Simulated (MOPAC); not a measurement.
**A workflow on C7H19N3W (W(CH)(NMe2)3)**

Wanted: a structure relaxation (singlet C7H19N3W, PM7), then vibrational wavenumbers (singlet C7H19N3W, PM7), then energy and one-electron properties (singlet C7H19N3W, PM7), then the energy (triplet C7H19N3W, PM7), then a geometry optimisation (triplet C7H19N3W, PM7) of C7H19N3W. 

The results are computed with MOPAC 23.2.5.

7 further runs of the same task are left out: 1 that didn't finish, 6 set aside as unsound or not needed.

## Step 1: Starting point

C7H19N3W: 30 atoms, total charge 0, spin state singlet. SMILES: `[CH]#[W]([N](C)C)([N](C)C)[N](C)C`. All atoms were displaced at random from a relaxed shape. The run starts from this shape.

Some bond lengths: W1–C2 1.986 Å, W1–N4 2.089 Å, N4–C5 1.531 Å, N4–C6 1.318 Å, W1–N13 1.941 Å, N13–C14 1.493 Å, N13–C15 1.567 Å, W1–N22 1.795 Å, N22–C23 1.442 Å, N22–C24 1.388 Å, C2–H3 1.141 Å, C5–H7 1.183 Å, C5–H8 1.153 Å, C5–H9 0.995 Å, C6–H10 1.197 Å, C6–H11 1.116 Å. Some angles: C2–W1–N4 95.9°, C2–W1–N13 99.9°, C2–W1–N22 97.8°, N4–W1–N13 115.5°, N4–W1–N22 114.5°, N13–W1–N22 124.3°, W1–N4–C5 137.0°, W1–N4–C6 111.1°, C5–N4–C6 111.5°, W1–N13–C14 102.9°. A long bond or contact: C14–H16 1.307 Å.

## Step 2: A structure relaxation at PM7 (COSMO water) (run 1)

c7h19n3w.mop reads:

```
EPS=78.4 PRECISE LBFGS CYCLES=300 SINGLET GNORM=0.01 PM7 AUX(PRECISION=9) THREADS=1
W(CH)(NMe2)3

W     -0.100182 1    -0.027626 1     0.337249 1
C      0.021030 1    -0.137055 1     2.316023 1
H      0.069618 1    -0.078659 1     3.454753 1
N      1.960582 1     0.000752 1    -0.004178 1
C      3.233994 1     0.123070 1     0.837631 1
C      2.227299 1     0.057933 1    -1.293759 1
H      3.922438 1    -0.793087 1     0.543320 1
H      2.841635 1     0.088521 1     1.920863 1
H      3.724993 1     0.977811 1     0.700469 1
H      1.197054 1    -0.004182 1    -1.899433 1
H      2.803309 1     0.857290 1    -1.818026 1
H      2.862610 1    -0.947058 1    -1.605156 1
N     -1.001167 1     1.681391 1     0.150485 1
C     -0.951935 1     1.925813 1    -1.321991 1
C     -1.817344 1     2.659705 1     1.062681 1
H     -2.249114 1     1.946848 1    -1.478598 1
H     -0.568013 1     1.197312 1    -1.878999 1
H     -0.715747 1     2.964010 1    -1.448085 1
H     -1.653206 1     2.299958 1     2.055382 1
H     -1.204995 1     3.676592 1     0.910658 1
H     -2.707015 1     2.708659 1     0.709981 1
N     -0.878873 1    -1.619476 1     0.052105 1
C     -1.373349 1    -2.743832 1     0.807656 1
C     -1.232068 1    -1.938533 1    -1.251783 1
H     -2.550950 1    -2.909061 1     0.789381 1
H     -1.197775 1    -2.540455 1     1.958088 1
H     -1.025188 1    -3.668512 1     0.626435 1
H     -0.846880 1    -1.061024 1    -2.070570 1
H     -0.805953 1    -2.761005 1    -1.625309 1
H     -2.370763 1    -2.021535 1    -1.493925 1
```

The run is started by

```console
mopac c7h19n3w.mop
```

c7h19n3w.out:

```text
MOPAC v23.2.5
PM7 CALCULATION RESULTS
[...]
 *  GNORM      - EXIT WHEN GRADIENT NORM DROPS BELOW 0.010
[...]
           Empirical Formula: C7 H19 N3 W  =    30 atoms
      MOLECULAR POINT GROUP   :   C1
[...]
 CYCLE:     1 TIME:   0.102 TIME LEFT:  2.00D  GRAD.:   874.155 HEAT:  273.5989
[...]
 CYCLE:   145 TIME:   0.027 TIME LEFT:  2.00D  GRAD.:     2.272 HEAT:  51.83617
[...]
     HERBERTS TEST WAS SATISFIED IN BFGS
     SCF FIELD WAS ACHIEVED
[...]
          FINAL HEAT OF FORMATION =         51.48968 KCAL/MOL =     215.43281 KJ/MOL
          VAN DER WAALS AREA      =        238.29 SQUARE ANGSTROMS
          DIELECTRIC ENERGY       =         -0.30595 EV
          COSMO AREA              =        238.29 SQUARE ANGSTROMS
          COSMO VOLUME            =        263.93 CUBIC ANGSTROMS
          GRADIENT NORM           =          2.12358          =       0.38771 PER ATOM
          IONIZATION POTENTIAL    =          8.309671 EV
          HOMO LUMO ENERGIES (EV) =         -8.310  0.509
          NO. OF FILLED LEVELS    =         34
          MOLECULAR WEIGHT        =        329.0972         POINT GROUP:  C1
[...]
              NET ATOMIC CHARGES AND DIPOLE CONTRIBUTIONS
  ATOM NO.   TYPE          CHARGE      No. of ELECS.   s-Pop       p-Pop       d-Pop
    1          W           1.178294        4.8217     0.71534     1.12632     2.98004
    2          C          -0.535098        4.5351     1.21901     3.31608
    3          H           0.171732        0.8283     0.82827
    4          N          -0.651552        5.6516     1.60946     4.04210
    5          C          -0.225603        4.2256     1.05374     3.17186
    6          C          -0.256151        4.2562     1.05393     3.20223
    7          H           0.133518        0.8665     0.86648
    8          H           0.166710        0.8333     0.83329
    9          H           0.130614        0.8694     0.86939
   10          H           0.137104        0.8629     0.86290
   11          H           0.140640        0.8594     0.85936
   12          H           0.148669        0.8513     0.85133
[...]
 DIPOLE           X         Y         Z       TOTAL
 POINT-CHG.    -0.137    -0.105    -0.797     0.815
 HYBRID        -0.051     0.067    -3.605     3.606
 SUM           -0.189    -0.038    -4.402     4.406
[...]
 * JOB ENDED NORMALLY *
[...]
```

Run time: 4.8 s. Hardware: 1 thread of Arm Neoverse N1, shared host.

Steps, from the record of the run:

| step | energy from the first frame kept (eV) | largest force (eV/Å) |
| --- | --- | --- |
| 0 | 0.0000 | 22.5532 |
| 6 | -8.7399 | 1.6123 |
| 12 | -9.5421 | 0.3497 |
| 18 | -9.5861 | 0.4521 |
| 24 | -9.5965 | 0.1607 |
| 30 | -9.6084 | 0.1042 |
| 36 | -9.6122 | 0.4188 |
| 42 | -9.6161 | 0.0757 |
| 48 | -9.6172 | 0.0259 |
| 54 | -9.6169 | 0.0506 |
| 60 | -9.6176 | 0.0798 |
| 66 | -9.6213 | 0.1486 |
| 72 | -9.6218 | 0.0626 |
| 78 | -9.6270 | 0.2602 |
| 84 | -9.6316 | 0.0309 |
| 90 | -9.6303 | 0.0741 |
| 96 | -9.6193 | 0.0985 |
| 102 | -9.6187 | 0.0321 |
| 108 | -9.6224 | 0.0769 |
| 114 | -9.6179 | 0.0419 |
| 120 | -9.6129 | 0.1254 |
| 126 | -9.6138 | 0.0622 |
| 132 | -9.6130 | 0.1841 |
| 138 | -9.6161 | 0.0382 |
| 144 | -9.6165 | 0.0419 |

After the run. Some bond lengths: W1–C2 1.795 Å, W1–N4 2.127 Å, N4–C5 1.451 Å, N4–C6 1.452 Å, W1–N13 2.127 Å, N13–C14 1.452 Å, N13–C15 1.451 Å, W1–N22 2.127 Å, N22–C23 1.452 Å, N22–C24 1.451 Å, C2–H3 1.018 Å, C5–H7 1.104 Å, C5–H8 1.108 Å, C5–H9 1.104 Å, C6–H10 1.104 Å, C6–H11 1.106 Å. Some angles: C2–W1–N4 113.9°, C2–W1–N13 113.2°, C2–W1–N22 113.7°, N4–W1–N13 104.5°, N4–W1–N22 104.6°, N13–W1–N22 105.9°, W1–N4–C5 123.7°, W1–N4–C6 120.7°, C5–N4–C6 115.6°, W1–N13–C14 120.2°.

## Step 3: The harmonic vibrations at PM7 (COSMO water) (run 2)

run.mop reads:

```
PM7 LET THERMO(100,1000,300) FORCE EPS=78.4 SINGLET AUX(PRECISION=6) THREADS=1
frequencies of C7H19N3W

W 0.001869 1 -0.020498 1 0.928962 1
C 0.030306 1 -0.071502 1 2.723097 1
H 0.046761 1 -0.138316 1 3.738849 1
N 1.931694 1 -0.034801 1 0.034406 1
C 3.164281 1 0.153425 1 0.775893 1
C 2.081319 1 -0.187195 1 -1.401822 1
H 3.851380 1 -0.703159 1 0.657762 1
H 2.942880 1 0.254941 1 1.856932 1
H 3.706158 1 1.060866 1 0.456527 1
H 1.149421 1 -0.564622 1 -1.859012 1
H 2.341780 1 0.770234 1 -1.891059 1
H 2.880600 1 -0.907637 1 -1.659789 1
N -0.932881 1 1.725649 1 0.154393 1
C -0.942206 1 1.974568 1 -1.276072 1
C -1.690067 1 2.666052 1 0.959292 1
H -1.935709 1 1.773571 1 -1.720090 1
H -0.202915 1 1.339081 1 -1.794259 1
H -0.688776 1 3.024959 1 -1.513942 1
H -1.573485 1 2.418563 1 2.033152 1
H -1.343795 1 3.705713 1 0.817803 1
H -2.767958 1 2.641961 1 0.722606 1
N -1.013042 1 -1.666944 1 0.043115 1
C -1.421646 1 -2.822872 1 0.821584 1
C -1.290621 1 -1.748300 1 -1.379238 1
H -2.507883 1 -3.006121 1 0.749194 1
H -1.180911 1 -2.661286 1 1.892198 1
H -0.907094 1 -3.744193 1 0.498396 1
H -1.119325 1 -0.777641 1 -1.875723 1
H -0.655549 1 -2.505391 1 -1.877566 1
H -2.340539 1 -2.034540 1 -1.580478 1
```

The run is started by

```console
mopac run.mop
```

run.out:

```text
MOPAC v23.2.5
PM7 CALCULATION RESULTS
[...]
           Empirical Formula: C7 H19 N3 W  =    30 atoms
      MOLECULAR POINT GROUP   :   C1
[...]
 DIPOLE           X         Y         Z       TOTAL
 POINT-CHG.    -0.526     0.131    -0.116     0.554
 HYBRID        -3.699     0.034    -0.001     3.699
 SUM           -4.225     0.164    -0.117     4.230
          GRADIENT NORM =   2.42997
[...]
           GRADIENT NORM SHOULD BE LESS THAN ABOUT 1.1 FOR THERMO
[...]
         ENERGY IS NOT MEANINGFULL. ZERO POINT ENERGY PRINTED
[...]
 FREQUENCY          -123.97         C 14 -- H 18         +28.7% (-99.9%)     11.2%
[...]
 FREQUENCY           -23.93         N  4 -- C  6         +13.2% (-99.9%)      0.0%
[...]
 FREQUENCY          2751.03         C 23 -- H 27         +32.0% ( 54.3%)     96.1%
[...]
 FREQUENCY          2751.46         C  6 -- H 10         +21.5% ( 44.4%)     95.6%
[...]
 FREQUENCY          2752.50         C  5 -- H  7         +27.4% ( 50.1%)     96.1%
[...]
 FREQUENCY          2809.59         C  2 -- H  3         +96.2% ( 99.8%)    100.0%
[...]
   TEMP. (K)   PARTITION FUNCTION   H.O.F.    ENTHALPY  HEAT CAPACITY ENTROPY
                                   KCAL/MOL   CAL/MOLE    CAL/K/MOL  CAL/K/MOL
 298.00  VIB.     0.1059D+09                 10153.6573    55.3742    70.7920
         ROT.     0.1608D+07                   888.2803     2.9808    31.3792
         INT.     0.1703D+15                 11041.9376    58.3550   102.1712
         TRA.     0.5772D+28                  1480.4672     4.9680    43.2665
         TOT.                       51.181   12522.4047    63.3230   145.4377
 100.00  VIB.     0.1884D+03                  1494.2354    30.3962    25.3526
         ROT.     0.3126D+06                   298.0806     2.9808    28.1244
[...]
           FORCE CONSTANT IN CARTESIAN COORDINATES (Millidynes/A)
    ATOM   CHEMICAL       X               Y               Z
   NUMBER   SYMBOL  FORCE CONSTANT  FORCE CONSTANT  FORCE CONSTANT
      1       W       15.137218        6.100898        6.022153
      2       C       17.473811        0.310816        0.301098
      3       H        4.254687        0.154677        0.130106
      4       N        9.311214        1.335467        9.932548
      5       C        6.936334        5.957503        7.386049
      6       C        7.823326        5.872073        6.506634
      7       H        0.652840        2.637947        2.085114
      8       H        3.858843        0.595023        0.913152
      9       H        0.935002        2.788494        1.642097
     10       H        1.502473        0.919283        2.958201
[...]
 * JOB ENDED NORMALLY *
[...]
```

It took 6 s on 1 thread of Arm Neoverse N1, shared host.

## Step 4: Energy and one-electron properties at PM7 (COSMO water) (run 3)

c7h19n3w.mop reads:

```
density eps=78.4 bonds 1scf prtint pm7 aux(precision=9) threads=1
PM7 properties

W 0.001869 1 -0.020498 1 0.928962 1
C 0.030306 1 -0.071502 1 2.723097 1
H 0.046761 1 -0.138316 1 3.738849 1
N 1.931694 1 -0.034801 1 0.034406 1
C 3.164281 1 0.153425 1 0.775893 1
C 2.081319 1 -0.187195 1 -1.401822 1
H 3.851380 1 -0.703159 1 0.657762 1
H 2.942880 1 0.254941 1 1.856932 1
H 3.706158 1 1.060866 1 0.456527 1
H 1.149421 1 -0.564622 1 -1.859012 1
H 2.341780 1 0.770234 1 -1.891059 1
H 2.880600 1 -0.907637 1 -1.659789 1
N -0.932881 1 1.725649 1 0.154393 1
C -0.942206 1 1.974568 1 -1.276072 1
C -1.690067 1 2.666052 1 0.959292 1
H -1.935709 1 1.773571 1 -1.720090 1
H -0.202915 1 1.339081 1 -1.794259 1
H -0.688776 1 3.024959 1 -1.513942 1
H -1.573485 1 2.418563 1 2.033152 1
H -1.343795 1 3.705713 1 0.817803 1
H -2.767958 1 2.641961 1 0.722606 1
N -1.013042 1 -1.666944 1 0.043115 1
C -1.421646 1 -2.822872 1 0.821584 1
C -1.290621 1 -1.748300 1 -1.379238 1
H -2.507883 1 -3.006121 1 0.749194 1
H -1.180911 1 -2.661286 1 1.892198 1
H -0.907094 1 -3.744193 1 0.498396 1
H -1.119325 1 -0.777641 1 -1.875723 1
H -0.655549 1 -2.505391 1 -1.877566 1
H -2.340539 1 -2.034540 1 -1.580478 1
```

The run is started by

```console
mopac c7h19n3w.mop
```

c7h19n3w.out:

```text
MOPAC v23.2.5
PM7 CALCULATION RESULTS
[...]
           Empirical Formula: C7 H19 N3 W  =    30 atoms
      MOLECULAR POINT GROUP   :   C1
[...]
     SCF FIELD WAS ACHIEVED
[...]
          FINAL HEAT OF FORMATION =         51.48968 KCAL/MOL =     215.43281 KJ/MOL
          VAN DER WAALS AREA      =        238.29 SQUARE ANGSTROMS
          DIELECTRIC ENERGY       =         -0.30594 EV
          COSMO AREA              =        238.29 SQUARE ANGSTROMS
          COSMO VOLUME            =        263.93 CUBIC ANGSTROMS
          IONIZATION POTENTIAL    =          8.309653 EV
          HOMO LUMO ENERGIES (EV) =         -8.310  0.509
          NO. OF FILLED LEVELS    =         34
          MOLECULAR WEIGHT        =        329.0972         POINT GROUP:  C1
[...]
              NET ATOMIC CHARGES AND DIPOLE CONTRIBUTIONS
  ATOM NO.   TYPE          CHARGE      No. of ELECS.   s-Pop       p-Pop       d-Pop
    1          W           1.178127        4.8219     0.71534     1.12634     2.98019
    2          C          -0.534779        4.5348     1.21904     3.31574
    3          H           0.171733        0.8283     0.82827
    4          N          -0.651537        5.6515     1.60946     4.04208
    5          C          -0.225578        4.2256     1.05375     3.17183
    6          C          -0.256124        4.2561     1.05393     3.20219
    7          H           0.133506        0.8665     0.86649
    8          H           0.166709        0.8333     0.83329
    9          H           0.130605        0.8694     0.86940
   10          H           0.137095        0.8629     0.86291
   11          H           0.140632        0.8594     0.85937
   12          H           0.148655        0.8513     0.85134
[...]
 DIPOLE           X         Y         Z       TOTAL
 POINT-CHG.    -0.136    -0.105    -0.793     0.811
 HYBRID        -0.052     0.067    -3.606     3.607
 SUM           -0.188    -0.038    -4.399     4.404
[...]
 * JOB ENDED NORMALLY *
[...]
```

It took 0.08 s on 1 thread of Arm Neoverse N1, shared host.

(Continued in part 2 of 2.)
